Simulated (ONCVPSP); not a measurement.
# Pseudopotential generation for W: ONCV, PBE

Task: generate the file, and judge it by its errors in other configurations, its logarithmic derivatives, its ghosts and its cutoff.

The numbers are computed with ONCVPSP 4.0.1.1 (patched build) (PBE, scalar-relativistic, spin-unpolarised reference atom).

## Step 1: The design

The settings as typed:

```
element                 : tungsten (W, Z = 74)
type                    : optimised norm-conserving Vanderbilt (ONCV)
frozen core             : [Kr] 4d10 4f14
valence charge          : 14
reference configuration : 5s2 5p6 5d5 6s1
partial waves           : 5s+6s: rc 1.48 bohr, ncon 4, nbas 8, qcut 5.9 1/bohr, 2 projectors; 5p: rc 1.52 bohr, ncon 4, nbas 8, qcut 6.1 1/bohr, 3 projectors, debl 0.6 Ha; 5d: rc 2.16 bohr, ncon 4, nbas 8, qcut 7 1/bohr, 3 projectors, debl 4 Ha
local potential         : polynomial inside 1.02 bohr (lpopt 2, dvloc0 2 Ha)
core correction         : Teter function fitted to the true core (icmod 2), fcfact 0.5
```

## Step 2: The generation run

Contents of W.dat:

```
# ATOM AND REFERENCE CONFIGURATION
# atsym  z   nc   nv     iexc    psfile
  W 74.00   10    4        4      upf
#
#   n    l    f
    1    0    2.00
    2    0    2.00
    2    1    6.00
    3    0    2.00
    3    1    6.00
    3    2   10.00
    4    0    2.00
    4    1    6.00
    4    2   10.00
    4    3   14.00
    5    0    2.00
    5    1    6.00
    5    2    5.00
    6    0    1.00
#
# PSEUDOPOTENTIAL AND OPTIMIZATION
# lmax
    2
#
#   l,   rc,      ep,       ncon, nbas, qcut
    0    1.48    0.00    4    8    5.90
    1    1.52    0.00    4    8    6.10
    2    2.16    0.00    4    8    7.00
#
# LOCAL POTENTIAL
# lloc, lpopt,  rc(5),   dvloc0
    4    2    1.02    2.00
#
# VANDERBILT-KLEINMAN-BYLANDER PROJECTORs
# l, nproj, debl
    0    2    1.70
    1    3    0.60
    2    3    4.00
#
# MODEL CORE CHARGE
# icmod, fcfact, rcfact
    2    0.50    0.75
#
# LOG DERIVATIVE ANALYSIS
# epsh1, epsh2, depsh
   -4.00    5.00    0.02
#
# OUTPUT GRID
# rlmax, drl
    6.00    0.01
#
# TEST CONFIGURATIONS
# ncnf
    4
# nvcnf
#   n    l    f
    4
    5    0    2.00
    5    1    6.00
    5    2    4.00
    6    0    2.00
#
    4
    5    0    2.00
    5    1    6.00
    5    2    4.00
    6    0    1.00
#
    4
    5    0    2.00
    5    1    6.00
    5    2    4.00
    6    0    0.00
#
    4
    5    0    2.00
    5    1    6.00
    5    2    3.00
    6    0    0.00
#
```

Command:

```bash
$ oncvpsp.x < W.dat > W.out
```

Output in W.out (without the consistency checks and plot data):

```text
ONCVPSP  (Optimized Norm-Conservinng Vanderbilt PSeudopotential)
scalar-relativistic version 4.0.1.1, modified

#   n    l    f        energy (Ha)
    1    0    2.00    -2.5539471E+03
    2    0    2.00    -4.4073968E+02
    2    1    6.00    -3.8539597E+02
    3    0    2.00    -1.0145026E+02
    3    1    6.00    -8.5063793E+01
    3    2   10.00    -6.6230094E+01
    4    0    2.00    -2.0872105E+01
    4    1    6.00    -1.5498039E+01
    4    2   10.00    -8.6897884E+00
    4    3   14.00    -1.1480237E+00
    5    0    2.00    -2.8348226E+00
    5    1    6.00    -1.5216853E+00
    5    2    5.00    -1.2191892E-01
    6    0    1.00    -1.8909384E-01

Reference configufation results
  iterations    32
  all-electron total energy (Ha)   -1.61424568D+04

Begin loop to  construct optimized pseudo wave functions
and semi-local pseudopoentials for all angular momenta

Calculating optimized projector #   1

 for l=   0

    Fraction of norm inside rc  0.877806
    Optimizing pswf for qcut=   5.90 a_B^-1,  ecut=  17.42 Ha
    Residual kinetic energy error=  2.07D-03 Ha

    Energy error per electron        Cutoff
         Ha          eV             Ha
         0.01000     0.27211       13.96
         0.00100     0.02721       27.78
         0.00010     0.00272       77.85
         0.00001     0.00027      105.14

Calculating optimized projector #   2

 for l=   0

    Fraction of norm inside rc  0.039812
    Optimizing pswf for qcut=   5.90 a_B^-1,  ecut=  17.42 Ha
    Residual kinetic energy error=  6.68D-04 Ha

    Energy error per electron        Cutoff
         Ha          eV             Ha
         0.01000     0.27211       10.77
         0.00100     0.02721       16.50
         0.00010     0.00272       32.68
         0.00001     0.00027       82.42

WARNING wellstate: negative energy specified for n= 6 l=  1
WARNING scattering state with energy  0.25000000
WARNING will be used for the first projector

   Wellstate for l =  1  n =  6
     eigenvalue =   0.2500
     asymptotic potential =   0.7500
     half-point radius =  3.8047

   Wellstate for l =  1  n =  7
     eigenvalue =   0.8500
     asymptotic potential =   1.3500
     half-point radius =  5.1114

Calculating optimized projector #   1

 for l=   1

    Fraction of norm inside rc  0.764163
    Optimizing pswf for qcut=   6.11 a_B^-1,  ecut=  18.68 Ha
    Residual kinetic energy error=  9.69D-04 Ha

    Energy error per electron        Cutoff
         Ha          eV             Ha
         0.01000     0.27211        8.44
         0.00100     0.02721       18.72
         0.00010     0.00272       79.45
         0.00001     0.00027       95.09

Calculating optimized projector #   2

 for l=   1

    Fraction of norm inside rc  0.072917
    Optimizing pswf for qcut=   6.11 a_B^-1,  ecut=  18.68 Ha
    Residual kinetic energy error=  4.22D-04 Ha

    Energy error per electron        Cutoff
         Ha          eV             Ha
         0.01000     0.27211        7.32
         0.00100     0.02721       15.39
         0.00010     0.00272       31.49
         0.00001     0.00027       64.92

Calculating optimized projector #   3

 for l=   1

    Fraction of norm inside rc  0.044548
    Optimizing pswf for qcut=   6.11 a_B^-1,  ecut=  18.68 Ha
    Residual kinetic energy error=  4.18D-04 Ha

    Energy error per electron        Cutoff
         Ha          eV             Ha
         0.01000     0.27211        7.26
         0.00100     0.02721       15.22
         0.00010     0.00272       26.13
         0.00001     0.00027       59.26

   Wellstate for l =  2  n =  8
     eigenvalue =   3.8781
     asymptotic potential =   4.3781
     half-point radius =  3.9536

   Wellstate for l =  2  n =  9
     eigenvalue =   7.8781
     asymptotic potential =   8.3781
     half-point radius =  3.4939

Calculating optimized projector #   1

 for l=   2

    Fraction of norm inside rc  0.586919
    Optimizing pswf for qcut=   6.99 a_B^-1,  ecut=  24.46 Ha
    Residual kinetic energy error=  9.93D-08 Ha

    Energy error per electron        Cutoff
         Ha          eV             Ha
         0.01000     0.27211       10.69
         0.00100     0.02721       14.45
         0.00010     0.00272       17.67
         0.00001     0.00027       20.22

Calculating optimized projector #   2

 for l=   2

    Fraction of norm inside rc  0.155605
    Optimizing pswf for qcut=   6.99 a_B^-1,  ecut=  24.46 Ha
    Residual kinetic energy error=  1.70D-07 Ha

    Energy error per electron        Cutoff
         Ha          eV             Ha
         0.01000     0.27211       13.50
         0.00100     0.02721       17.12
         0.00010     0.00272       19.61
         0.00001     0.00027       21.69

Calculating optimized projector #   3

 for l=   2

    Fraction of norm inside rc  0.118676
    Optimizing pswf for qcut=   6.99 a_B^-1,  ecut=  24.46 Ha
    Residual kinetic energy error=  2.25D-04 Ha

    Energy error per electron        Cutoff
         Ha          eV             Ha
         0.01000     0.27211       15.80
         0.00100     0.02721       21.66
         0.00010     0.00272       27.22
         0.00001     0.00027       37.71

Construct Vanderbilt / Kleinmman-Bylander projectors

B matrix Hermiticity error, ll=   0
   1   2    3.4616E-04

  Orthonormal projector coefficients  1.0480E+01  2.7569E+00

B matrix Hermiticity error, ll=   1
   1   2    2.4360E-04
   1   3   -2.7097E-04
   2   3    2.8979E-05

  Orthonormal projector coefficients -7.4463E+02  7.0276E+00  2.0713E+00

B matrix Hermiticity error, ll=   2
   1   2    2.5184E-04
   1   3   -4.1159E-04
   2   3    3.3736E-04

  Orthonormal projector coefficients  4.8007E+00  1.6075E+00  1.1351E-01

Model core correction analysis
  based on d2Exc/dn_idn_j

d2excae - all-electron derivatives

   -2.840056D-02   -2.457159D-02   -9.586102D-03   -1.475292D-03
   -2.457160D-02   -2.459064D-02   -1.310748D-02   -2.430486D-03
   -9.586103D-03   -1.310748D-02   -1.715367D-02   -1.391922D-02
   -1.475160D-03   -2.430035D-03   -1.391701D-02   -2.529638D-02

d2excps - pseudofunction derivatives with no core correction

   -4.684143D-02   -3.461488D-02   -1.187897D-02   -2.915574D-03
   -3.461642D-02   -3.127795D-02   -1.487761D-02   -3.146774D-03
   -1.187929D-02   -1.487771D-02   -1.788422D-02   -1.417069D-02
   -2.915997D-03   -3.146338D-03   -1.416840D-02   -2.555847D-02

rms 2nd derivative error    6.170698E-03

amplitude prefactor, scale prefactor
    9.1831    1.2153

d2excps - pseudofunction derivatives with core correction

   -2.654368D-02   -2.371055D-02   -9.925858D-03   -1.393706D-03
   -2.371050D-02   -2.434231D-02   -1.358404D-02   -2.414110D-03
   -9.925860D-03   -1.358406D-02   -1.766489D-02   -1.404345D-02
   -1.393559D-03   -2.413632D-03   -1.404116D-02   -2.542762D-02

rms 2nd derivative error    6.124199E-04

Pseudoatom total energy  -68.603820

Diagnostic tests using Vanderbilt-Kleinman-Bylander pseudopotentials
  1 or more projectors used as specified by nproj input data

   l    rcore       rmatch      e in        delta e   norm test  slope test

   0   1.4831554   1.5281872  -2.8348226  -0.0000027   1.0002079   1.0002119
   0   1.4831554   1.5281872  -0.1890938   0.0000062   1.0000674   1.0000589

   1   1.5281872   1.5745862  -1.5216853  -0.0000093   1.0001599   1.0001784
   1   1.5281872   1.5745862   0.2500000   0.0000069   1.0003862   1.0003862
   1   1.5281872   1.5745862   0.8500000   0.0000166   1.0004338   1.0004338

   2   2.1620186   2.2276622  -0.1219189   0.0000004   1.0000424   1.0000494
   2   2.1620186   2.2276622   3.8780811   0.0000571   1.0002335   1.0002335
   2   2.1620186   2.2276622   7.8780811   0.0002094   1.0004313   1.0004313

 Testing for bound ghosts
   n   l    E NL Schr. Eq   E Basis Diag.   E Cutoff

   1   0       -2.834825       -2.834821    119.84
   2   0       -0.189088       -0.070589    119.84

       1                     -657.244609    169.38  WARNING - GHOST(-)
   2   1       -1.521695       -1.521615    169.38

   3   2       -0.121918       -0.118919     94.76

 Testing for highly-localized positive-energy ghosts
       l    <radius>/rc     E Basis Diag.   E Cutoff

       0        0.972999        8.385478    119.84  WARNING - GHOST(+)

       1        0.978456       30.065259    169.38  WARNING - GHOST(+)

       1        0.787246       74.701821    169.38  WARNING - GHOST(+)

Test configuration 0

   n   l     f        eae           eps        diff
   1   0  2.0000-2553.94714096
   2   0  2.0000 -440.73968271
   2   1  6.0000 -385.39597496
   3   0  2.0000 -101.45025768
   3   1  6.0000  -85.06379327
   3   2 10.0000  -66.23009412
   4   0  2.0000  -20.87210544
   4   1  6.0000  -15.49803889
   4   2 10.0000   -8.68978836
   4   3 14.0000   -1.14802370
   5   0  2.0000   -2.83482258   -2.83482530   -2.72D-06
   5   1  6.0000   -1.52168532   -1.52169461   -9.30D-06
   5   2  5.0000   -0.12191892   -0.12191847    4.42D-07
   6   0  1.0000   -0.18909384   -0.18908767    6.17D-06

    Total energies and differences
      AE_ref= -1.61424568D+04  AE_tst= -1.61424568D+04  dif=  0.00D+00
      PS_ref= -6.86038205D+01  PS_tst= -6.86038205D+01  dif=  2.56D-13
      PSP excitation error= -2.56D-13

Test configuration 1

   n   l     f        eae           eps        diff
   1   0  2.0000-2554.01648257
   2   0  2.0000 -440.81249975
   2   1  6.0000 -385.46869021
   3   0  2.0000 -101.52222840
   3   1  6.0000  -85.13576036
   3   2 10.0000  -66.30236720
   4   0  2.0000  -20.94403960
   4   1  6.0000  -15.57010256
   4   2 10.0000   -8.76214472
   4   3 14.0000   -1.22032709
   5   0  2.0000   -2.90589091   -2.90520017    6.91D-04
   5   1  6.0000   -1.58764932   -1.58771136   -6.20D-05
   5   2  4.0000   -0.16464925   -0.16486411   -2.15D-04
   6   0  2.0000   -0.20995059   -0.20986179    8.88D-05

    Total energies and differences
      AE_ref= -1.61424568D+04  AE_tst= -1.61425134D+04  dif= -5.65D-02
      PS_ref= -6.86038205D+01  PS_tst= -6.86603822D+01  dif= -5.66D-02
      PSP excitation error=  1.23D-05

Test configuration 2

   n   l     f        eae           eps        diff
   1   0  2.0000-2554.29339267
   2   0  2.0000 -441.08744223
   2   1  6.0000 -385.74369191
   3   0  2.0000 -101.79738334
   3   1  6.0000  -85.41091876
   3   2 10.0000  -66.57739252
   4   0  2.0000  -21.21929772
   4   1  6.0000  -15.84531711
   4   2 10.0000   -9.03722917
   4   3 14.0000   -1.49534176
   5   0  2.0000   -3.18114191   -3.18132061   -1.79D-04
   5   1  6.0000   -1.86379527   -1.86413545   -3.40D-04
   5   2  4.0000   -0.43098130   -0.43110193   -1.21D-04
   6   0  1.0000   -0.44766545   -0.44753185    1.34D-04

    Total energies and differences
      AE_ref= -1.61424568D+04  AE_tst= -1.61421869D+04  dif=  2.70D-01
      PS_ref= -6.86038205D+01  PS_tst= -6.83339025D+01  dif=  2.70D-01
      PSP excitation error= -5.28D-06

Test configuration 3

   n   l     f        eae           eps        diff
   1   0  2.0000-2554.61257383
   2   0  2.0000 -441.40399517
   2   1  6.0000 -386.06033646
   3   0  2.0000 -102.11383988
   3   1  6.0000  -85.72738216
   3   2 10.0000  -66.89373317
   4   0  2.0000  -21.53583630
   4   1  6.0000  -16.16181158
   4   2 10.0000   -9.35356450
   4   3 14.0000   -1.81143461
   5   0  2.0000   -3.49679521   -3.49840770   -1.61D-03
   5   1  6.0000   -2.17922323   -2.18007020   -8.47D-04
   5   2  4.0000   -0.73062511   -0.73050518    1.20D-04

    Total energies and differences
      AE_ref= -1.61424568D+04  AE_tst= -1.61416107D+04  dif=  8.46D-01
      PS_ref= -6.86038205D+01  PS_tst= -6.77577270D+01  dif=  8.46D-01
      PSP excitation error=  4.34D-05

Test configuration 4

psatom: WARNING lschvkbb convergence error n,l,iter=   3   2   5
ea(ii),et,emin,emax -1.458727E-01 -1.604599E-01 -1.604599E-01 -1.604599E-01
run_config: WARNING for fully non-local PS atom, stg. 1
 WARNING no output for configuration 5
```

Run time: 7.8 s. Hardware: 1 thread of Neoverse-N1, shared host.

The projector energies used in the p channel were -1.522, 0.250, 0.850 Ha; the program set a typed value aside.

Partial waves on a coarse radial grid (AE all-electron, PS pseudo):

| r (bohr) | 5d AE | 5d PS | 5s AE | 5s PS |
| --- | --- | --- | --- | --- |
| 0.108 | 0.2034 | 0.0017 | 0.2256 | 0.1200 |
| 0.216 | -0.0145 | 0.0127 | 0.0835 | 0.2446 |
| 0.324 | -0.2704 | 0.0407 | -0.5787 | 0.3794 |
| 0.432 | -0.2953 | 0.0893 | -0.4724 | 0.5264 |
| 0.540 | -0.1618 | 0.1584 | 0.0467 | 0.6783 |
| 0.648 | 0.0273 | 0.2433 | 0.5662 | 0.8195 |
| 0.756 | 0.2138 | 0.3372 | 0.9241 | 0.9340 |
| 0.864 | 0.3727 | 0.4315 | 1.1063 | 1.0124 |
| 0.972 | 0.4972 | 0.5184 | 1.1510 | 1.0496 |
| 1.080 | 0.5885 | 0.5919 | 1.1051 | 1.0401 |
| 1.188 | 0.6509 | 0.6483 | 1.0076 | 0.9814 |
| 1.296 | 0.6898 | 0.6868 | 0.8867 | 0.8812 |
| 1.404 | 0.7101 | 0.7085 | 0.7606 | 0.7602 |
| 1.512 | 0.7164 | 0.7160 | 0.6402 | 0.6401 |
| 1.620 | 0.7123 | 0.7124 | 0.5312 | 0.5311 |
| 1.728 | 0.7007 | 0.7008 | 0.4358 | 0.4358 |
| 1.836 | 0.6837 | 0.6837 | 0.3545 | 0.3545 |
| 1.944 | 0.6631 | 0.6631 | 0.2864 | 0.2863 |
| 2.052 | 0.6401 | 0.6401 | 0.2301 | 0.2300 |
| 2.160 | 0.6158 | 0.6157 | 0.1840 | 0.1839 |
| 2.268 | 0.5907 | 0.5907 | 0.1465 | 0.1465 |
| 2.376 | 0.5654 | 0.5654 | 0.1164 | 0.1164 |
| 2.484 | 0.5402 | 0.5402 | 0.0922 | 0.0922 |
| 2.592 | 0.5154 | 0.5154 | 0.0728 | 0.0728 |
| 2.700 | 0.4912 | 0.4912 | 0.0575 | 0.0574 |
| 2.808 | 0.4677 | 0.4676 | 0.0452 | 0.0452 |

Densities times 4π (e/bohr³); a dash where the program caps the true core:

| r (bohr) | pseudo valence | true core | model core |
| --- | --- | --- | --- |
| 0.108 | 2.872 | – | 86.68 |
| 0.324 | 5.076 | – | 69.43 |
| 0.540 | 8.288 | – | 44.11 |
| 0.756 | 10.21 | 40.58 | 21.73 |
| 0.972 | 9.514 | 8.511 | 7.948 |
| 1.188 | 7.054 | 2.172 | 1.983 |
| 1.404 | 4.246 | 0.6463 | 0.2761 |
| 1.620 | 2.358 | 0.2122 | 0.009601 |
| 1.836 | 1.34 | 0.07429 | 0.001254 |
| 2.052 | 0.8042 | 0.02729 | 0.001149 |
| 2.268 | 0.512 | 0.0104 | 2.31e-05 |
| 2.484 | 0.3427 | 0.004094 | 7.803e-05 |
| 2.700 | 0.2378 | 0.001653 | 3.703e-05 |

## Step 3: Transferability, from the output's test configurations

1 test gave no usable energy difference (5s2 5p6 5d3 6s0).

Excitation and ionisation energies from 5s2 5p6 5d5 6s1, with the error of the potential.

```csv
valence configuration,charge,ΔE all-electron (eV),error AE − PS (meV)
5s2 5p6 5d4 6s2,0,-1.539,+0.3
5s2 5p6 5d4 6s1,+1,7.345,-0.1
5s2 5p6 5d4 6s0,+2,23.025,+1.2
```

## Step 4: Logarithmic derivatives

Taken from the files of the generation run. The phase is arctan(r·R′/R) of the radial function R, unwrapped, with energies in Ha. A pole is an energy at which the radial function vanishes at the test radius. The pseudo phase is shifted by a multiple of π to meet the all-electron one at the reference energy. Levels narrower than the energy grid can be missing from the poles. The last column is the largest difference on the grid between −0.5 and +0.5 Ha.

| channel | radius (bohr) | reference (Ha) | poles AE | poles PS | window around the reference with phases within 0.05 rad (Ha) | largest difference near zero (rad) |
| --- | --- | --- | --- | --- | --- | --- |
| s | 1.50 | -0.19 | -1.76 | -1.76 | the whole range | 0.000 |
| p | 1.55 | -1.52 | -0.02 | -0.02 | the whole range | 0.000 |
| d | 2.19 | -0.12 | 0.58 | 0.58 | the whole range | 0.000 |

Phases (rad) along the scan:

| E (Ha) | s AE | s PS | d AE | d PS |
| --- | --- | --- | --- | --- |
| -3.98 | 0.241 | 0.241 | 1.372 | 1.372 |
| -3.50 | -0.674 | -0.674 | 1.355 | 1.355 |
| -3.02 | -1.188 | -1.188 | 1.332 | 1.332 |
| -2.54 | -1.405 | -1.405 | 1.301 | 1.301 |
| -2.06 | -1.521 | -1.521 | 1.255 | 1.255 |
| -1.58 | -1.597 | -1.597 | 1.177 | 1.177 |
| -1.10 | -1.655 | -1.655 | 1.008 | 1.008 |
| -0.62 | -1.706 | -1.706 | 0.401 | 0.400 |
| -0.14 | -1.756 | -1.756 | -1.041 | -1.041 |
| 0.34 | -1.811 | -1.811 | -1.475 | -1.475 |
| 0.82 | -1.876 | -1.876 | -1.645 | -1.645 |
| 1.30 | -1.961 | -1.962 | -1.786 | -1.786 |
| 1.78 | -2.086 | -2.087 | -2.004 | -2.004 |
| 2.26 | -2.286 | -2.291 | -2.650 | -2.650 |
| 2.74 | -2.639 | -2.653 | -3.920 | -3.920 |
| 3.22 | -3.196 | -3.225 | -4.356 | -4.356 |
| 3.70 | -3.736 | -3.768 | -4.509 | -4.509 |
| 4.18 | -4.068 | -4.096 | -4.589 | -4.589 |
| 4.66 | -4.256 | -4.280 | -4.640 | -4.640 |

## Step 5: Plane-wave cutoff and ghosts

From the same output: the cutoffs (Ha) at which the residual kinetic energy of the hardest occupied pseudo-wave falls to 1 and 0.1 mHa per electron are 28 Ha and 79 Ha.

The program's own ghost test: GHOST(-) flagged for p at -17884.5 eV; GHOST(+) flagged for s at 228.2 eV, p at 818.1 eV, p at 2032.7 eV.

Cutoff (Ha) at which the first wave of each channel reaches a given error (Ha per electron):

| error | s | p | d |
| --- | --- | --- | --- |
| 1.0e-02 | 14.0 | 8.4 | 10.7 |
| 3.2e-03 | 16.5 | 12.6 | 12.7 |
| 1.0e-03 | 27.8 | 18.7 | 14.5 |
| 3.2e-04 | 67.7 | 48.6 | 16.1 |
| 1.0e-04 | 77.9 | 79.5 | 17.7 |
| 3.2e-05 | 84.5 | 87.8 | 18.9 |
| 1.0e-05 | 105.1 | 95.1 | 20.2 |

## Step 6: What came out

```
                                                quantity                                            value
  cutoffs for 1 and 0.1 mHa per electron, occupied waves                                  28 Ha and 79 Ha
                                            bound ghosts                                p at -17884.54 eV
                                          GHOST(+) flags           s at 228 eV, p at 818 eV, p at 2033 eV
                            largest test error (AE − PS)  +1.2 meV, for 5s2 5p6 5d4 6s0 (1 test unsolved)
largest phase difference near zero energy, channels read                                        0.000 rad
 rms error of d²Exc/dn², without and with the model core                                6.17 and 0.61 mHa
                 projector energies reset by the program                       p: -1.522, 0.250, 0.850 Ha
```

It has a bound ghost (p), a state that the atom doesn't have, and that rules the file out. The worst unpolarised test, 5s2 5p6 5d4 6s0, is off by 1.2 meV on 23.0 eV; by total energies transferability rates as very good where solved. Atomic tests can pass in spite of a ghost, since they solve only for the levels asked. Of the tests 1 gave no usable energy difference, which is a warning in itself. The potential is of middling hardness: the looser tolerance needs 28 Ha. The tighter tolerance needs 79 Ha, and converged work needs a cutoff nearer that. At the looser tolerance the 5s wave is the slowest; 5p needs 19 Ha. Near zero energy the phases of the channels with partial waves agree within 0.001 rad. The program also flags highly localised states, GHOST(+) (s, p). 
